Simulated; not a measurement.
# PBE0/def2-TZVP (core potential) run of InSiH5 (SMILES [SiH3][InH2])

What is the energy change on altering one bond length of InSiH5 at PBE0/def2-TZVP (core potential)? 

The calculation is run with an electronic-structure code.

37 further runs of the same task are left out: 37 set aside as unsound or not needed.

### Step 1. The molecule

InSiH5: 7 atoms, total charge 0, spin state singlet. As SMILES, `[SiH3][InH2]`. Geometry: relaxed at PBE0-D4/def2-TZVP.

Bond lengths: Si1–In2 2.575 Å, Si1–H3 1.488 Å, Si1–H4 1.491 Å, Si1–H5 1.491 Å, In2–H6 1.729 Å, In2–H7 1.730 Å. Angles: Si1–In2–H6 122.1°, Si1–In2–H7 119.9°, In2–Si1–H3 113.2°, In2–Si1–H4 110.5°, In2–Si1–H5 110.1°, H6–In2–H7 118.0°, H3–Si1–H4 107.8°, H3–Si1–H5 107.7°, H4–Si1–H5 107.3°.

### Step 2. The energy at PBE0/def2-TZVP (core potential)

The input, in.yaml:

```yaml
crystal:
  periodic: [false, false, false]
  atoms:
    - {symbol: Si, position_ang: [-0.667100, -0.641500, -0.642100]}
    - {symbol: In, position_ang: [0.830800, 0.837600, 0.840500]}
    - {symbol: H, position_ang: [-2.119900, -0.371100, -0.463600]}
    - {symbol: H, position_ang: [-0.432000, -2.083300, -0.345900]}
    - {symbol: H, position_ang: [-0.338000, -0.425500, -2.080000]}
    - {symbol: H, position_ang: [0.179100, 2.062100, 1.872000]}
    - {symbol: H, position_ang: [2.547100, 0.621800, 0.819100]}
basis:
  gaussian:
    orbitals: def2-TZVP
hamiltonian:
  xc: pbe0
accuracy: high
output: {orbitals: {seedname: orbitals}}
```

Launch:

```console
dft run in.yaml --threads 1 --pin off --max-ram 3480MiB --events-out events.jsonl --progress --plain --runs-dir runs
```

The log of the run:

```text
Warning: RAYON_NUM_THREADS=1 ignored (pool sized by the plan → 1); use --threads N
Functional definition: PBE0
  name "PBE0"
  parameter a = 0.25
  parameter kappa = 0.804
  parameter beta = 0.06672455060314922
  exchange = (1 - a)*pbe_x(kappa = kappa, mu = beta*pi^2/3) + a*exact_x
  correlation = pbe_c(beta = beta)
2299 factors; integrals over basis functions are off by at most 3.6e-9 eV
mean field evaluation 1: about -13127.9618 eV, gradient 1.7e1 eV
mean field evaluation 2: about -13128.4423 eV, gradient 1.3e1 eV
mean field evaluation 4: about -13128.8261 eV, gradient 3.8e-1 eV
mean field evaluation 8: about -13128.8815 eV, gradient 4.3e-2 eV
mean field evaluation 16: about -13128.8815 eV, gradient 6.2e-6 eV
mean field -13128.88149900 eV, -482.4774960128 hartree, gradient 3.0e-8 eV, S^2 0.000000; 0 other end points of the search recorded, 0 dependent functions left out
reference -13128.88150297 eV, -482.4774961585 hartree; 20, 20 occupied and 97, 97 virtual orbitals, 2299 factors
Total energy: -13128.88150297 eV, -482.4774961585 hartree
```

Run time: 11 s. Hardware: 1 thread of Arm Neoverse V2, shared host; peak memory 0.41 GiB.

### Step 3. The distorted shape

The input, run.yaml:

```yaml
crystal:
  periodic: [false, false, false]
  atoms:
    - symbol: Si
      position_ang: [-0.231298, -0.722613, -0.695645]
    - symbol: In
      position_ang: [1.266602, 0.756487, 0.786955]
    - symbol: H
      position_ang: [-2.119900, -0.371100, -0.463600]
    - symbol: H
      position_ang: [0.003802, -2.164413, -0.399445]
    - symbol: H
      position_ang: [0.097802, -0.506613, -2.133545]
    - symbol: H
      position_ang: [0.614902, 1.980987, 1.818455]
    - symbol: H
      position_ang: [2.982902, 0.540687, 0.765555]
basis:
  gaussian:
    orbitals: def2-TZVP
accuracy: high
output: {orbitals: {seedname: orbitals}}
hamiltonian:
  xc: pbe0
```

Launch:

```console
dft run run.yaml --threads 1 --pin off --max-ram 3480MiB --events-out events.jsonl --progress --plain --runs-dir runs
```

The log of the run, shortened:

```text
Warning: RAYON_NUM_THREADS=1 ignored (pool sized by the plan → 1); use --threads N
[... 7 set-up lines as earlier in the session ...]
2295 factors; integrals over basis functions are off by at most 3.6e-9 eV
mean field evaluation 1: about -13127.1207 eV, gradient 1.6e1 eV
mean field evaluation 2: about -13127.5257 eV, gradient 1.2e1 eV
mean field evaluation 4: about -13127.8590 eV, gradient 3.1e-1 eV
mean field evaluation 8: about -13127.9078 eV, gradient 6.6e-2 eV
mean field evaluation 16: about -13127.9078 eV, gradient 2.1e-6 eV
mean field -13127.90782056 eV, -482.4417139901 hartree, gradient 5.7e-8 eV, S^2 0.000000; 0 other end points of the search recorded, 0 dependent functions left out
reference -13127.90782452 eV, -482.4417141358 hartree; 20, 20 occupied and 97, 97 virtual orbitals, 2295 factors
Total energy: -13127.90782452 eV, -482.4417141358 hartree
```

It took 11 s on 1 thread of Arm Neoverse V2, shared host; peak memory 0.4 GiB.

### Step 4. Summary of results

At PBE0/def2-TZVP (core potential):

| quantity | value |
| --- | --- |
| first shape: total energy | -482.47750 Eh |
| first shape: HOMO energy | -7.37 eV |
| first shape: LUMO energy | -2.14 eV |
| first shape: HOMO–LUMO gap | 5.23 eV |
| distorted shape: total energy | -482.44171 Eh |
| distorted shape: HOMO energy | -7.43 eV |
| distorted shape: LUMO energy | -2.23 eV |
| distorted shape: HOMO–LUMO gap | 5.21 eV |
| energy change with the Si1–H3 bond stretched from 1.488 to 1.935 Å | 0.974 eV |

**Reading.** With the Si1–H3 bond stretched from 1.488 to 1.935 Å the energy rises by 0.97 eV (93.9 kJ/mol).
